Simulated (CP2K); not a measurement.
# CH6NOSi (SMILES [O]CN[SiH3]) at IPEA1-xTB, part 2 of 2

CP2K 2026.2. The steps go on from the part before.

### Step 3. The singlet anion, same level

The input, job.py:

```python
import numpy as np
from ase import Atoms
from ase.calculators.cp2k import CP2K

atoms = Atoms(['O', 'C', 'N', 'Si', 'H', 'H', 'H', 'H', 'H', 'H'],
              positions=[(-2.492610, 0.433070, 0.081960),
                         (-1.338170, -0.029700, 0.389740),
                         (-0.243920, 0.262670, -0.490470),
                         (1.426940, -0.081750, -0.214190),
                         (-1.016990, 0.278630, 1.423470),
                         (-1.346960, -1.149570, 0.518340),
                         (-0.542660, 0.824010, -1.273530),
                         (1.500310, -1.451950, 0.294540),
                         (1.986600, 0.836820, 0.783540),
                         (2.067460, 0.077780, -1.513400)])
atoms.set_cell([14.6, 12.3, 12.9])
atoms.center()
cp2k_input = """
&FORCE_EVAL
 METHOD QUICKSTEP
 &DFT
  CHARGE -1
  &QS
   METHOD XTB
   EPS_DEFAULT 1.0E-10
   &XTB
    GFN_TYPE TBLITE
    &TBLITE
     METHOD IPEA1
    &END TBLITE
    CHECK_ATOMIC_CHARGES F
   &END XTB
  &END QS
  ! isolated system
  &POISSON
   PERIODIC NONE
   POISSON_SOLVER ANALYTIC
  &END POISSON
  ! self-consistent field
  &SCF
   SCF_GUESS ATOMIC
   EPS_SCF 1.0E-06
   MAX_SCF 150
   ADDED_MOS 8
   &DIAGONALIZATION
    ALGORITHM STANDARD
   &END DIAGONALIZATION
   &MIXING
    METHOD DIRECT_P_MIXING
    ALPHA 0.4
   &END MIXING
  &END SCF
  &PRINT
   &MOMENTS
    PERIODIC F
    REFERENCE COM
    MAX_MOMENT 1
   &END MOMENTS
   &MO ON
    ENERGIES T
    OCCUPATION_NUMBERS T
    NDIGITS 6
    &EACH
     QS_SCF 0
    &END EACH
    ADD_LAST NUMERIC
   &END MO
   &HIRSHFELD OFF
   &END HIRSHFELD
  &END PRINT
 &END DFT
 ! structure
 &SUBSYS
 &END SUBSYS
&END FORCE_EVAL
"""
calculator = CP2K(command="cp2k.psmp -s", label="calc", inp=cp2k_input, basis_set=None, basis_set_file=None, potential_file=None, pseudo_potential=None, xc=None, cutoff=None, max_scf=None, charge=None, uks=False,
            force_eval_method=None, print_level="LOW", poisson_solver=None, stress_tensor=False)
atoms.calc = calculator
e = atoms.get_potential_energy()
f = atoms.get_forces()
print(f"energy = {e:.6f} eV")
print("forces (eV/angstrom):")
for s, v in zip(atoms.get_chemical_symbols(), f):
    print(f"{s:2s} {v[0]:10.5f} {v[1]:10.5f} {v[2]:10.5f}")
```

Command:

```bash
$ OMP_NUM_THREADS=1 python job.py
```

What it wrote:

```text
energy = -447.998463 eV
forces (eV/angstrom):
O    -1.11454    1.06145   -1.25686
C    -2.55397   -1.52085    3.14862
N     3.97617    0.38671   -1.72066
Si   -0.95784    0.26975   -0.19650
H     0.67405    0.33968    0.53945
H     0.39178   -0.69993   -0.19553
H    -0.50245    0.16553   -0.28099
H     0.16277    0.81186   -0.30802
H    -0.02855   -0.65822   -0.55583
H    -0.04743   -0.15599    0.82631
```

calc.out:

```text
CP2K| version string:                                       CP2K version 2026.2
 CP2K| Input file name                                                  calc.inp

 GLOBAL| Basis set file name                                           BASIS_SET
 GLOBAL| Potential file name                                           POTENTIAL
 GLOBAL| Coordinate file name                                      __STD_INPUT__
 GLOBAL| Method name                                                        CP2K
 GLOBAL| Project name                                                       calc
 GLOBAL| Run type                                                   ENERGY_FORCE
 GLOBAL| FFT library                                                       FFTW3
 GLOBAL| Diagonalization library                                       ScaLAPACK
 GLOBAL| Global print level                                                  LOW
 GLOBAL| Total number of message passing processes                             1
 GLOBAL| Number of threads for this process                                    1
 GLOBAL| CPU model name                                                  UNKNOWN

 GENERATE|  Preliminary Number of Bonds generated:                             0
 GENERATE|  Achieved consistency in connectivity generation.

 *** WARNING in qs_kind_types.F:2330 :: Information provided in the input ***
 *** file regarding BASIS for KIND <O> will be ignored!                   ***

 *** WARNING in qs_kind_types.F:2330 :: Information provided in the input ***
 *** file regarding BASIS for KIND <C> will be ignored!                   ***

 *** WARNING in qs_kind_types.F:2330 :: Information provided in the input ***
 *** file regarding BASIS for KIND <N> will be ignored!                   ***

 *** WARNING in qs_kind_types.F:2330 :: Information provided in the input ***
 *** file regarding BASIS for KIND <Si> will be ignored!                  ***

 *** WARNING in qs_kind_types.F:2330 :: Information provided in the input ***
 *** file regarding BASIS for KIND <H> will be ignored!                   ***

                  #####   #####        #     #   #     #       #
                 #     # #     #      #    ##### #     #   # #####  ####
                 #     # #           #       #   ###   #       #   #    #
                 #     #  #####     #        #   #  #  #   #   #   ######
                 #   # #       #   #         #   #   # #   #   #   #
                 #    #  #     #  #          #   #  #  # # #   #    #   #
                  #### #  #####  #           #   ###   ##  #   #     ###

                                   IPEA1-xTB
                                 Version 0.0

 TOTAL NUMBERS AND MAXIMUM NUMBERS

  Total number of            - Atomic kinds:                                   5
                             - Atoms:                                         10
                             - Shell sets:                                    24
                             - Shells:                                        24
                             - Primitive Cartesian functions:                145
                             - Cartesian basis functions:                     37
                             - Spherical basis functions:                     36

  Maximum angular momentum of the orbital basis functions:                     2

 SCF PARAMETERS         Density guess:                                    ATOMIC
                        --------------------------------------------------------
                        max_scf:                                             150
                        max_scf_history:                                       0
                        max_diis:                                              4
                        --------------------------------------------------------
                        eps_scf:                                        1.00E-06
                        eps_scf_history:                                0.00E+00
                        eps_diis:                                       1.00E-01
                        eps_eigval:                                     1.00E-05
                        --------------------------------------------------------
                        level_shift [a.u.]:                             0.000000
                        added MOs                                        23    0
                        --------------------------------------------------------
                        Mixing method:                           DIRECT_P_MIXING
                        --------------------------------------------------------
                        Smear method:                                FERMI_DIRAC
                        Electronic temperature [K]:                        300.0
                        Electronic temperature [a.u.]:                  9.50E-04
                        Accuracy threshold:                             1.00E-06
                        --------------------------------------------------------
                        No outer SCF

 Extrapolation method: initial_guess

 Number of electrons:                                                         26
 Number of occupied orbitals:                                                 13
 Number of molecular orbitals:                                                36

 Number of orbital functions:                                                 36
 Number of independent orbital functions:                                     36

 SCF WAVEFUNCTION OPTIMIZATION

  Step     Update method      Time    Convergence         Total energy    Change
  ------------------------------------------------------------------------------
     1 TBLite/Diag 0.40E+00    0.0     1.88638073       -25.3082620856 -2.53E+01
     2 TBLite/Diag 0.40E+00    0.0     1.89110151       -10.1910602287  1.51E+01
     3 TBLite/Diag 0.40E+00    0.0     1.60581202       -17.2477207742 -7.06E+00
     4 TBLite/Diag 0.40E+00    0.0     1.72133904       -78.0630525969 -6.08E+01
     5 TBLite/Diag 0.40E+00    0.0     1.59881021       -21.4497794595  5.66E+01
     6 TBLite/Diag 0.40E+00    0.0     1.50282513       -67.4782742439 -4.60E+01
     7 TBLite/Diag 0.40E+00    0.0     0.37834056       -84.0909352119 -1.66E+01
     8 TBLite/Diag 0.40E+00    0.0     0.50536400       -49.9204769203  3.42E+01
     9 TBLite/Diag 0.40E+00    0.0     0.40695604       -33.2331072996  1.67E+01
    10 TBLite/Diag 0.40E+00    0.0     0.07556213       -31.4937540821  1.74E+00
    11 TBLite/Diag 0.40E+00    0.0     1.00073035       -19.9212224043  1.16E+01
    12 TBLite/Diag 0.40E+00    0.0     1.43870152       -16.2542137033  3.67E+00
    13 TBLite/Diag 0.40E+00    0.0     0.06513930       -16.2921910287 -3.80E-02
    14 TBLite/Diag 0.40E+00    0.0     0.10489027       -16.3377966657 -4.56E-02
    15 TBLite/Diag 0.40E+00    0.0     0.01293100       -16.3334042448  4.39E-03
    16 TBLite/Diag 0.40E+00    0.0     0.01282839       -16.3353127634 -1.91E-03
    17 TBLite/Diag 0.40E+00    0.0     0.23756449       -16.2888353617  4.65E-02
    18 TBLite/Diag 0.40E+00    0.0     0.02131413       -16.3143324753 -2.55E-02
    19 TBLite/Diag 0.40E+00    0.0     0.02731168       -16.3416797558 -2.73E-02
    20 TBLite/Diag 0.40E+00    0.0     0.01067512       -16.3438821844 -2.20E-03
    21 TBLite/Diag 0.40E+00    0.0     0.05031375       -16.3665390870 -2.27E-02
    22 TBLite/Diag 0.40E+00    0.0     0.02219191       -16.3847852833 -1.82E-02
    23 TBLite/Diag 0.40E+00    0.0     0.05839804       -16.4116645471 -2.69E-02
    24 TBLite/Diag 0.40E+00    0.0     0.01929918       -16.4234974385 -1.18E-02
    25 TBLite/Diag 0.40E+00    0.0     0.11408917       -16.4441550818 -2.07E-02
    26 TBLite/Diag 0.40E+00    0.0     0.05062373       -16.4368836397  7.27E-03
    27 TBLite/Diag 0.40E+00    0.0     0.01981566       -16.4262706341  1.06E-02
    28 TBLite/Diag 0.40E+00    0.0     0.00807999       -16.4296450277 -3.37E-03
    29 TBLite/Diag 0.40E+00    0.0     0.04646059       -16.4516122542 -2.20E-02
    30 TBLite/Diag 0.40E+00    0.0     0.06782265       -16.4625520557 -1.09E-02
    31 TBLite/Diag 0.40E+00    0.0     0.00725403       -16.4631232881 -5.71E-04
    32 TBLite/Diag 0.40E+00    0.0     0.00645178       -16.4634689904 -3.46E-04
    33 TBLite/Diag 0.40E+00    0.0     0.00362338       -16.4635550224 -8.60E-05
    34 TBLite/Diag 0.40E+00    0.0     0.00249819       -16.4635455410  9.48E-06
    35 TBLite/Diag 0.40E+00    0.0     0.00306976       -16.4636243766 -7.88E-05
    36 TBLite/Diag 0.40E+00    0.0     0.00093457       -16.4636360482 -1.17E-05
    37 TBLite/Diag 0.40E+00    0.0     0.00087609       -16.4636409910 -4.94E-06
    38 TBLite/Diag 0.40E+00    0.0     0.00032707       -16.4636412853 -2.94E-07
    39 TBLite/Diag 0.40E+00    0.0     0.00004365       -16.4636412968 -1.15E-08
    40 TBLite/Diag 0.40E+00    0.0     0.00006431       -16.4636413145 -1.77E-08
    41 TBLite/Diag 0.40E+00    0.0     0.00000628       -16.4636413146 -1.50E-10
    42 TBLite/Diag 0.40E+00    0.0     0.00000065       -16.4636413146  7.21E-13

  *** SCF run converged in    42 steps ***

  Core Hamiltonian energy:                                    -16.77342162683300
  Repulsive potential energy:                                   0.16258682060637
  Electrostatic energy:                                         0.15001735034866
  Self-consistent dispersion energy:                            0.00000000000000
  Non-self consistent dispersion energy:                       -0.00282385876690
  Correction for halogen bonding:                               0.00000000000000
  Electronic entropic energy:                                  -0.00000000000000
  Fermi energy:                                                -0.10115718698128

  Total energy:                                               -16.46364131464487
  Total energy (extrapolated to T->0):                        -16.46364131464487

 TB_DIPOLE| Dipole type                                             non-periodic
 TB_DIPOLE| Ref. Point [Bohr]      13.78416971      12.38583222      12.10847295
 TB_DIPOLE| Moment [a.u.]           1.63527141      -0.04893803      -0.44969967
 TB_DIPOLE| Moment [Debye]          4.15644494      -0.12438806      -1.14302244
 TB_DIPOLE| Derivative [a.u.]       0.00000000       0.00000000       0.00000000

 MO| EIGENVALUES AND OCCUPATION NUMBERS
 MO|
 MO|  Index      Eigenvalue [a.u.]        Eigenvalue [eV]             Occupation
 MO|      1              -0.795016             -21.633498               2.000000
 MO|      2              -0.693013             -18.857853               2.000000
 MO|      3              -0.538602             -14.656099               2.000000
 MO|      4              -0.524414             -14.270036               2.000000
 MO|      5              -0.412193             -11.216356               2.000000
 MO|      6              -0.408348             -11.111709               2.000000
 MO|      7              -0.401198             -10.917145               2.000000
 MO|      8              -0.357507              -9.728272               2.000000
 MO|      9              -0.354368              -9.642840               2.000000
 MO|     10              -0.300346              -8.172840               2.000000
 MO|     11              -0.273283              -7.436409               2.000000
 MO|     12              -0.178863              -4.867111               2.000000
 MO|     13              -0.155552              -4.232793               2.000000
 MO|     14              -0.068231              -1.856664               0.000000
 MO|     15              -0.052798              -1.436707               0.000000
 MO|     16              -0.031256              -0.850511               0.000000
[... 12 lines of this table left out ...]
 MO|     29               1.107506              30.136775               0.000000
 MO|     30               1.358163              36.957488               0.000000
 MO|     31               1.438884              39.154028               0.000000
 MO|     32               1.612740              43.884881               0.000000
 MO|     33               3.363136              91.515592               0.000000
 MO|     34               5.956060             162.072622               0.000000
 MO|     35               6.779518             184.480076               0.000000
 MO|     36              45.124608            1227.903031               0.000000
 MO| Sum:                                                              26.000000
 MO| E(Fermi):           -0.101157 a.u.         -2.752627 eV
 MO| Band gap:            0.087321 a.u.          2.376129 eV

 ENERGY| Total FORCE_EVAL ( QS ) energy [hartree]            -16.463641314644867

 -------------------------------------------------------------------------------
 -                                                                             -
 -                                T I M I N G                                  -
 -                                                                             -
 -------------------------------------------------------------------------------
 SUBROUTINE                       CALLS  ASD         SELF TIME        TOTAL TIME
                                MAXIMUM       AVERAGE  MAXIMUM  AVERAGE  MAXIMUM
 CP2K                                 1  1.0    0.088    0.088    0.233    0.233
 qs_forces                            1  2.0    0.000    0.000    0.124    0.124
 qs_energies                          1  3.0    0.000    0.000    0.111    0.111
 scf_env_do_scf                       1  4.0    0.000    0.000    0.104    0.104
 scf_env_do_scf_inner_loop           42  5.0    0.006    0.006    0.104    0.104
 qs_scf_new_mos                      42  6.0    0.001    0.001    0.084    0.084
 cp_dbcsr_plus_fm_fm_t               44  8.0    0.001    0.001    0.044    0.044
 calculate_dm_sparse                 43  7.0    0.000    0.000    0.044    0.044
 dbcsr_multiply_generic              44  9.0    0.002    0.002    0.032    0.032
 copy_dbcsr_to_fm                    85  7.5    0.001    0.001    0.017    0.017
 make_m2s                            88 10.0    0.001    0.001    0.016    0.016
 eigensolver                         43  7.0    0.002    0.002    0.016    0.016
 dbcsr_complete_redistribute        173  9.2    0.009    0.009    0.015    0.015
 qs_diis_b_step                      41  7.0    0.001    0.001    0.014    0.014
 cp_fm_syevd                         43  8.0    0.012    0.012    0.012    0.012
 -------------------------------------------------------------------------------

 -------------------------------------------------------------------------------
```

It took 1.5 s on 1 thread of Arm Neoverse N1, shared host; peak memory 0.14 GiB.

### Step 4. Results

This closing draws on all 2 parts.

Level: IPEA1-xTB.

```
                                                  quantity         value
                             doublet CH6NOSi: total energy  -16.18602 Eh
doublet CH6NOSi: dipole moment (from atomic charges alone)        1.90 D
       doublet CH6NOSi: HOMO energy (highest over α and β)     -11.21 eV
        doublet CH6NOSi: LUMO energy (lowest over α and β)     -10.64 eV
                               singlet anion: total energy  -16.46364 Eh
                                singlet anion: HOMO energy      -4.23 eV
                                singlet anion: LUMO energy      -1.86 eV
                              singlet anion: HOMO–LUMO gap       2.38 eV
         vertical electron affinity (to the singlet anion)      7.555 eV
```

**Reading.** At fixed nuclei the extra electron is bound by 7.55 eV (174 kcal/mol). No empirical shift is applied, and without it xTB methods put this difference several eV too high. The dipole (doublet CH6NOSi) comes from point charges on the atoms alone, without atomic dipoles, so it is partial.
